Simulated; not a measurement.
# BeSnSb2 (II-IV-V2 ordering on wurtzite lattice): testing the settings of Wannier runs

Aim: run 2 Wannier inputs for BeSnSb2 (II-IV-V2 ordering on wurtzite lattice) as typed, and read from each log whether it ends well.

Program: an electronic-structure code. Level of theory: plane waves, PAW; the settings change from run to run, as each input shows. These are calculated values, not measurements.

1 further run of the same task is left out (it didn't finish).

### 1 Starting point

The structure is trigonal, space group P3m1 (No. 156). Conventional cell: a = 4.276 Å, b = 4.276 Å, c = 7.163 Å, α = 90.00°, β = 90.00°, γ = 120.00°. Around Be (site symmetry 3m) lie 4 Sb at 2.51 to 2.57 Å. Sn (site symmetry 3m) is surrounded by 4 Sb at 2.80 to 2.82 Å. Sb (site symmetry 3m) is surrounded by 1 Be at 2.57 Å and 3 Sn at 2.82 Å. Sb (site symmetry 3m) has 3 Be at 2.51 Å and 1 Sn at 2.80 Å as nearest neighbours.

Structure file:

```cif
data_structure
_symmetry_space_group_name_H-M 'P 1'
_symmetry_Int_Tables_number 1
_cell_length_a 4.2762
_cell_length_b 4.2762
_cell_length_c 7.1630
_cell_angle_alpha 90.000
_cell_angle_beta 90.000
_cell_angle_gamma 120.000
_cell_volume 113.44
loop_
_atom_site_label
_atom_site_type_symbol
_atom_site_fract_x
_atom_site_fract_y
_atom_site_fract_z
_atom_site_occupancy
Be1 Be 0.33333 0.66667 0.97590 1
Sn1 Sn 0.66667 0.33333 0.52474 1
Sb1 Sb 0.33333 0.66667 0.33418 1
Sb2 Sb 0.66667 0.33333 0.91518 1
```

The cell was relaxed beforehand with r2SCAN; those runs aren't shown. No run includes spin-orbit coupling, which matters for Sb, Sn.

### 2 Run 1

Input file input.yaml:

```yaml
crystal:
  lattice:
    - [4.2762319245, 0.0, 0.0]
    - [-2.1381159622, 3.7033254791, 0.0]
    - [0.0, 0.0, 7.1630085517]
  atoms:
    - { symbol: Be, position: [0.3333333333, 0.6666666667, -0.0240960662] }
    - { symbol: Sn, position: [0.6666666667, 0.3333333333, 0.5247372247] }
    - { symbol: Sb, position: [0.3333333333, 0.6666666667, 0.3341820262] }
    - { symbol: Sb, position: [0.6666666667, 0.3333333333, 0.9151768154] }
kpoints:
  mp_grid: { grid: [6, 6, 4] }
  band_path:
    path:
      - [[0.0, 0.0, 0.0], [0.5, 1.446530501248e-17, -2.033895540469e-18], [0.3333333333333, 0.3333333333333, -1.355930360313e-18], [0.0, 0.0, 0.0], [2.128945932608e-35, 3.882685402155e-36, 0.5], [0.5, 1.464659913029e-17, 0.5], [0.3333333333333, 0.3333333333333, 0.5], [2.128945932608e-35, 3.882685402155e-36, 0.5]]
      - [[0.5, 1.464659913029e-17, 0.5], [0.5, 1.446530501248e-17, -2.033895540469e-18]]
      - [[0.3333333333333, 0.3333333333333, 0.5], [0.3333333333333, 0.3333333333333, -1.355930360313e-18]]
    npoints: 10
hamiltonian:
  xc: pbe
scf:
  occupations: { method: fermi_dirac, width: 0.02 }
  n_extra_bands: 16
output:
  forces: false
  stress: false
  eigenvalues: true
  wannier:
    kmesh: [6, 6, 2]
    projections:
      - { species: Sb, l: s, shell: 5 }
      - { species: Sb, l: p, shell: 5 }
      - { species: Sn, l: s, shell: 5 }
      - { species: Sn, l: p, shell: 5 }
      - { species: Be, l: s, shell: 2 }
      - { species: Be, l: p, shell: 2 }
    minimise: true
    write_hr: true
    conv_tol: 0.001
    max_iter: 1000
    disentanglement: { window: [-17.99, 24.01], frozen_window: [0.01, 9.51] }
```

Launch:

```bash
$ dft run input.yaml --threads 4 --pin off --max-ram 3686MiB --backend cpu --events-out ev --progress --plain --runs-dir out
```

What it wrote:

```text
Warning: RAYON_NUM_THREADS=4 ignored (pool sized by the plan → 4); use --threads N
Be: the file doesn't list 2p, so it is added from the neutral free atom; the dataset's partial waves leave at most 6.5e-4 of an orbital's norm unspanned inside its sphere
scf.n_extra_bands = 16 over 23 filled bands (N_el = 46.0): the run solves 39 bands
Engine: dft, aarch64-unknown-linux-gnu
Pseudopotentials: kind: paw
Pseudopotential: Be, paw, valence charge 2, recommended cutoff 420 eV (normal), Be.paw
Pseudopotential: Sn, paw, valence charge 14, recommended cutoff 420 eV (normal), Sn.paw
Pseudopotential: Sb, paw, valence charge 15, recommended cutoff 420 eV (normal), Sb.paw
Functional definition: PBE
  parameter kappa = 0.804
  parameter beta = 0.06672455060314922
  exchange = pbe_x(kappa = kappa, mu = beta*pi^2/3)
  correlation = pbe_c(beta = beta)
Crystal: 4 atoms, lattice volume = 113.435 Å³
Basis set: ecut = 420 eV, 2225 PW (Γ)
Bands: 39, of which v1, the nominal top of the filled ones, is band 23 counted from 1 (22 counted from 0)
Symmetry: 6 space group operations
Space group: P3m1 (ITA 156), of the structure as read, at distance tolerance 4.8e-5 Å
k-points: 24 of 144 (time reversal used)
Non-local potential: Be, projectors of the file, l = 0: 2, l = 1: 2, l = 2: 1
Non-local potential: Sn, projectors of the file, l = 0: 2, l = 1: 2, l = 2: 2, l = 3: 2
Non-local potential: Sb, projectors of the file, l = 0: 2, l = 1: 2, l = 2: 2, l = 3: 2
PAW form: soft (Blöchl's): semilocal exchange-correlation on the pseudo side does not see the compensation charge
PAW one-centre angular grid: Be, 110 points (default); XC on 64 Gauss nodes
PAW one-centre angular grid: Sn, 590 points (default); XC on 64 Gauss nodes
PAW one-centre angular grid: Sb, 590 points (default); XC on 64 Gauss nodes
Initial density: superposition of atomic densities (neutral atoms: chi_scale 0, normalization atom), corrected by the library's trained network
Initial wavefunctions: pseudopotential atomic-orbital guess
Functional: x = pbe(κ = 0.804, μ = 0.2195149727645171), c = pbe(β = 0.06672455060314922)
SCF iter   1: F=—  HF=-19085.599739 eV  |F-HF|=—  |Δ(HF+E_count)|=         —  Δρ=2.58e-3  dr2=5.82e-2  ethr=1.77e-3  ⟨swp⟩=7.8  Hψ=5047  notcnv=0  defer=126
preconditioner: auto → LDOS  [insulator: Δε(μ)=0.191 eV  Ē_g=11.573 eV  σ=0.020 eV  W_gap=0.86  n_scr=22 (ndim 8)  ℏωp=13.9 eV  f_vac=0.032  D(μ)=0.61/eV (n_scr^D=2)  ε∞_Penn≈2.5  β→1.0]
SCF iter   2: F=—  HF=-19085.593996 eV  |F-HF|=—  |Δ(HF+E_count)|=   5.74e-3  Δρ=3.19e-3  dr2=5.34e-2  ethr=1.27e-4  ⟨swp⟩=3.1  Hψ=1849  notcnv=0  defer=228
SCF iter   3: F=—  HF=-19085.582176 eV  |F-HF|=—  |Δ(HF+E_count)|=   1.18e-2  Δρ=7.51e-4  dr2=2.01e-3  ethr=1.16e-4  ⟨swp⟩=2.8  Hψ=1354  notcnv=0  defer=228
SCF iter   4: F=—  HF=-19085.581782 eV  |F-HF|=—  |Δ(HF+E_count)|=   3.94e-4  Δρ=1.58e-4  dr2=4.51e-5  ethr=4.36e-6  ⟨swp⟩=2.0  Hψ=1275  notcnv=0  defer=228
SCF iter   5: F=—  HF=-19085.581798 eV  |F-HF|=—  |Δ(HF+E_count)|=   1.61e-5  Δρ=5.27e-5  dr2=4.96e-6  ethr=9.81e-8  ⟨swp⟩=2.0  Hψ=1243  notcnv=0  defer=228
SCF iter   6: F=—  HF=-19085.581802 eV  |F-HF|=—  |Δ(HF+E_count)|=   3.95e-6  Δρ=1.28e-5  dr2=2.47e-7  ethr=1.08e-8  ⟨swp⟩=2.0  Hψ=911  notcnv=0  defer=228
SCF iter   7: F=-19085.581802 eV  HF=-19085.581802 eV  |F-HF|=1.19e-8  |Δ(HF+E_count)|=   3.39e-7  Δρ=2.92e-6  dr2=1.40e-8  ethr=2.17e-10  ⟨swp⟩=12.1  Hψ=5061  notcnv=0
SCF 1 converged in 7 iterations: F = -19085.581802 eV  dr2 = 1.40e-8
NSCF: frozen V_eff on 93 k-points
NSCF: frozen V_eff on 17 k-points
the Wannier pass solved 17 of the 72 points of its mesh, and has the states at the others by symmetry: states obtained by the crystal's operations at points that were solved too leave a residual of 2.47e-13 eV (read by the count's bands and the next), within 8.33e-6 eV
NSCF: frozen V_eff on 17 k-points
the Wannier pass solved 17 of the 72 points of its mesh, and has the states at the others by symmetry: states obtained by the crystal's operations at points that were solved too leave a residual of 5.70e-13 eV (read by the count's bands and the next), within 8.33e-6 eV
SCF converged after 7 iterations
Free energy (F): -19085.581802 eV
Harris-Foulkes:  -19085.581802 eV  (|F-HF|=1.19e-8)
Internal energy: -19085.581031 eV  (E = F + TS)
E sigma→0 (E₀):  -19085.581416 eV
Entropy (-TS):   -0.000771 eV (-0.193 meV/atom)
Fermi energy:    7.866827 eV
--- Per-component energies (eV) ---
  E_band       = -514.196685
  E_kinetic    = 619.612900
  E_local      = -4814.592907  (includes V_loc(G=0)·N_el)
  E_nonlocal   = 698.909273
  E_hartree    = 2320.718368
  E_xc         = -677.037780
  E_vxc        = -306.752259  (∫ρ·V_xc dr)
  E_paw        = -13350.702778  (= ΣΔE_a)
  E_vpaw       = -1352.808046  (= ΣTr[D̂ρ^β])
  E_aug_tail   = -0.000004  (compensation charges beyond the density's cutoff)
  E_ewald      = -3882.488103
  E_smearing   = -0.000771  (= −TS)
  E_closure    = 0.000000  (closes the sum)
  Σ components = -19085.581802   (vs F -19085.581802, Δ=0.00e0)
--- Band table (eV; the first three rows and the last of 24) ---
  k-point 0: bands = ["-21.3826", "-21.3826", "-21.3333", "-21.3333", "-21.3264", "-20.7544", "-20.6791", "-20.6791", "-20.5329", "-20.5329", "-14.0812", "-14.0812", "-14.0606", "-14.0379", "-14.0379", "-3.8940", "-1.6873", "1.0224", "6.5258", "6.5258", "7.1772", "7.7179", "8.0127", "8.0127", "9.9482", "9.9482", "9.9585", "10.7662", "12.3050", "12.3050", "13.3415", "14.4367", "14.4367", "14.4800", "16.1715", "16.1715", "16.3529", "16.6054", "18.2249"]
  k-point 1: bands = ["-21.3826", "-21.3826", "-21.3333", "-21.3333", "-21.3264", "-20.7544", "-20.6791", "-20.6791", "-20.5329", "-20.5329", "-14.0812", "-14.0812", "-14.0606", "-14.0379", "-14.0379", "-3.8061", "-2.0331", "1.7197", "5.5891", "6.6495", "6.6495", "7.7364", "7.7364", "8.5451", "10.1821", "10.1821", "10.3044", "10.8715", "12.0420", "12.0420", "13.6711", "14.6407", "14.8538", "14.8538", "15.6674", "16.5867", "16.7795", "16.7795", "18.3381"]
  k-point 2: bands = ["-21.3826", "-21.3826", "-21.3333", "-21.3333", "-21.3264", "-20.7544", "-20.6791", "-20.6791", "-20.5329", "-20.5329", "-14.0812", "-14.0812", "-14.0607", "-14.0380", "-14.0380", "-3.6947", "-2.3422", "2.7380", "4.2449", "6.8521", "6.8521", "7.4074", "7.4074", "8.8568", "9.9333", "10.4283", "10.4283", "11.7608", "11.7608", "11.9703", "13.9049", "13.9748", "15.3965", "15.6190", "15.6190", "16.8985", "16.8985", "17.2643", "18.0068"]
  k-point 23: bands = ["-21.3793", "-21.3790", "-21.3338", "-21.3337", "-21.3234", "-20.7515", "-20.6804", "-20.6803", "-20.5294", "-20.5285", "-14.0925", "-14.0715", "-14.0502", "-14.0439", "-14.0425", "-1.6869", "-1.3345", "0.1943", "3.1637", "3.7381", "4.6283", "5.8175", "6.3272", "8.1307", "9.5517", "10.3702", "12.5629", "12.7753", "13.5361", "13.9781", "14.3563", "14.6294", "15.0997", "17.7639", "17.9158", "19.1006", "19.4030", "19.5377", "20.3258"]
Wannier search: line search 1 of at most 1000: gauge-dependent spread (as the search counts it) 11.7106733 Å², largest recent change 4.4e0 Å² and fall left 2.9e-2 Å² against conv_tol 1.0e-3 Å², 0 stops escaped
WARN: <dir> by an estimate from the overlaps, the levels of the selected subspace lie 0.022 eV from the frozen bands on average, midway between mesh points. Up to 0.02 eV counts as a good interpolation. More projections, another frozen window or a finer output.wannier.kmesh can bring them closer
```

Run time: 17 s. Hardware: 4 threads of Arm Neoverse V1, shared host; peak memory 0.51 GiB.

The windows are typed on the program's own energy scale, on which the last band filled by count tops at 8.01 eV (the bands overlap, so it is not filled everywhere).

The head of wannier.spreads.toml:

```toml
omega_i_ang2 = 24.190600744629762
omega_d_ang2 = 0.051325965120717916
omega_od_ang2 = 3.897511540960902
omega_total_ang2 = 28.139438250711382
least_projectability = 0.7577657384253086
b_vectors_match_mmn = true
n_iter = 27
converged = true
rejected_fitted_steps = 1
dis_converged = true
dis_n_iter = 332
dis_n_moved = 0
dis_level_miss = 0.022421951240438068
```

The functions (centres in Å, on-site energies from the highest level of the last filled band):

```tsv
n	x	y	z	spread (Å²)	on-site (eV)	nearest atoms	distance (Å)
1	-0.643	2.840	2.196	1.821	-2.154	Sb3	0.77
2	1.478	0.853	6.259	1.575	-0.494	Sb4	0.82
3	0.000	2.469	3.155	1.787	-1.650	Sb3	0.76
4	0.643	2.840	2.196	1.821	-2.154	Sb3	0.77
5	0.000	1.726	2.196	1.821	-2.154	Sb3	0.77
6	2.138	1.234	7.397	1.735	-0.950	Sb4	0.84
7	2.799	0.853	6.259	1.575	-0.494	Sb4	0.82
8	2.138	1.997	6.259	1.575	-0.494	Sb4	0.82
9	1.452	0.838	3.992	2.089	-1.035	Sn2	0.83
10	2.138	1.234	2.962	1.943	-0.694	Sn2	0.80
11	2.824	0.838	3.992	2.089	-1.035	Sn2	0.83
12	2.138	2.027	3.992	2.089	-1.035	Sn2	0.83
13	0.533	2.777	0.060	1.538	2.029	Be1	0.66
14	0.000	2.469	-0.948	1.607	1.896	Be1	0.78
15	-0.533	2.776	0.060	1.538	2.030	Be1	0.66
16	0.000	1.854	0.060	1.538	2.030	Be1	0.66
```

Along the path each interpolated band stays within 0.33, 0.17, 0.03, 0.21, 0.06, 0.10, 0.10, 0.08, 0.26, 0.48, 0.48, 0.83 and so on, 1.40 at most for the rest, eV of the nearest computed level, from the lowest band up; bands outside the frozen window needn't match, and between the mesh's points a coarse mesh lets the others stray too.

Misses of an eV or more mean that the model does not follow those bands.

### 3 Run 2

Edit input.yaml of step 2 so:

```diff
@@ -22,3 +22,3 @@
   occupations: { method: fermi_dirac, width: 0.02 }
-  n_extra_bands: 16
+  n_extra_bands: 6
 output:
@@ -29,9 +29,3 @@
     kmesh: [6, 6, 2]
-    projections:
-      - { species: Sb, l: s, shell: 5 }
-      - { species: Sb, l: p, shell: 5 }
-      - { species: Sn, l: s, shell: 5 }
-      - { species: Sn, l: p, shell: 5 }
-      - { species: Be, l: s, shell: 2 }
-      - { species: Be, l: p, shell: 2 }
+    projections: [{ species: Sb, l: s, shell: 5 }, { species: Sb, l: p, shell: 5 }]
     minimise: true
@@ -40,2 +34 @@
     max_iter: 1000
-    disentanglement: { window: [-17.99, 24.01], frozen_window: [0.01, 9.51] }
```

Launch:

```bash
$ dft run input.yaml --threads 4 --pin off --max-ram 3686MiB --backend cpu --events-out ev --progress --plain --runs-dir out
```

What it wrote (excerpt; [...] marks lines left out):

```text
Warning: RAYON_NUM_THREADS=4 ignored (pool sized by the plan → 4); use --threads N
scf.n_extra_bands = 6 over 23 filled bands (N_el = 46.0): the run solves 29 bands
[...]
Pseudopotentials: kind: paw
Pseudopotential: Be, paw, valence charge 2, recommended cutoff 420 eV (normal), Be.paw
Pseudopotential: Sn, paw, valence charge 14, recommended cutoff 420 eV (normal), Sn.paw
Pseudopotential: Sb, paw, valence charge 15, recommended cutoff 420 eV (normal), Sb.paw
Functional definition: PBE
[...]
Crystal: 4 atoms, lattice volume = 113.435 Å³
Basis set: ecut = 420 eV, 2225 PW (Γ)
Bands: 29, of which v1, the nominal top of the filled ones, is band 23 counted from 1 (22 counted from 0)
Symmetry: 6 space group operations
Space group: P3m1 (ITA 156), of the structure as read, at distance tolerance 4.8e-5 Å
k-points: 24 of 144 (time reversal used)
[...]
NSCF: frozen V_eff on 93 k-points
NSCF: frozen V_eff on 17 k-points
the Wannier pass solved 17 of the 72 points of its mesh, and has the states at the others by symmetry: states obtained by the crystal's operations at points that were solved too leave a residual of 2.26e-13 eV (read by the count's bands and the next), within 8.33e-6 eV
NSCF: frozen V_eff on 17 k-points
the Wannier pass solved 17 of the 72 points of its mesh, and has the states at the others by symmetry: states obtained by the crystal's operations at points that were solved too leave a residual of 2.06e-13 eV (read by the count's bands and the next), within 8.33e-6 eV
SCF converged after 7 iterations
Free energy (F): -19085.581802 eV
[...]
E sigma→0 (E₀):  -19085.581416 eV
Entropy (-TS):   -0.000771 eV (-0.193 meV/atom)
Fermi energy:    7.866825 eV
[...]
--- Band table (eV; the first three rows and the last of 24) ---
[...]
Wannier search: line search 1 of at most 1000: gauge-dependent spread (as the search counts it) 7.6209545 Å², largest recent change 2.6e0 Å² and fall left 6.7e-2 Å² against conv_tol 1.0e-3 Å², 0 stops escaped
```

It took 9 s on 4 threads of Arm Neoverse V1, shared host; peak memory 0.46 GiB.

wannier.win names the bands that the functions span: 16-18, combinations of 19-24 (counted from 1; 23 are filled by count, though the bands overlap). Combinations are drawn from entangled bands, so such a model needn't follow any one band.

The head of wannier.spreads.toml:

```toml
omega_i_ang2 = 18.2426281297316
omega_d_ang2 = 0.03693123331943281
omega_od_ang2 = 2.0677435211177486
omega_total_ang2 = 20.34730288416878
least_projectability = 0.5241615306825025
b_vectors_match_mmn = true
n_iter = 20
converged = true
rejected_fitted_steps = 0
```

The functions (centres in Å, on-site energies from the highest level of the last filled band):

```tsv
n	x	y	z	spread (Å²)	on-site (eV)	nearest atoms	distance (Å)
1	0.000	2.469	1.628	2.686	-5.637	Sb3	0.77
2	1.332	1.700	6.703	2.322	-4.545	Sb4	0.94
3	0.955	1.918	3.010	2.642	-5.478	Sb3	1.26
4	-0.955	1.918	3.010	2.642	-5.478	Sb3	1.26
5	0.000	3.571	3.010	2.642	-5.478	Sb3	1.26
6	2.138	1.234	5.042	2.768	-5.258	Sn2	1.28
7	2.944	1.700	6.703	2.322	-4.545	Sb4	0.94
8	2.138	0.304	6.703	2.322	-4.545	Sb4	0.94
```

Along the path each interpolated band stays within 0.01, 0.04, 0.17, 0.45, 0.23, 0.29, 0.22, 0.10 eV of the nearest computed level, from the lowest band up.

### 4 Summary

```tsv
run	settings	ended	result	time
1	PBE, 16 functions, 6×6×2, window -17.99 to 24.01 eV, frozen 0.01 to 9.51 eV	converged	spread 28.14 Å²	17 s
2	PBE, 8 functions, 6×6×2	converged	spread 20.35 Å²	9 s
```

**Reading.** 2 converged. Over the sound inputs the mean spread of a function spans 1.76 to 2.54 Å². These numbers test the settings; they aren't properties of the solid.
